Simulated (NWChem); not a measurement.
```
         SMILES           formula       geometry optimised at
-  ------------  ----------------  --------------------------
A     CC#CB(F)F           C3H3BF2               PBE0/def2-SVP
B    CN(C)[SiH]  C2H7NSi, singlet  B3LYP/6-31G* (spherical d)
C  C(#CC)[SiH3]            C3H6Si  B3LYP/6-31G* (spherical d)
D   C=C=C[SiH3]            C3H6Si  B3LYP/6-31G* (spherical d)
```

Q: Rank by dipole moment, lowest first, as NWChem gives it at B3LYP/def2-TZVP. Flexible species stand in one conformer each, which need not be the lowest.

A: D (0.55 D), C (1.67 D), B (2.14 D), A (3.22 D)
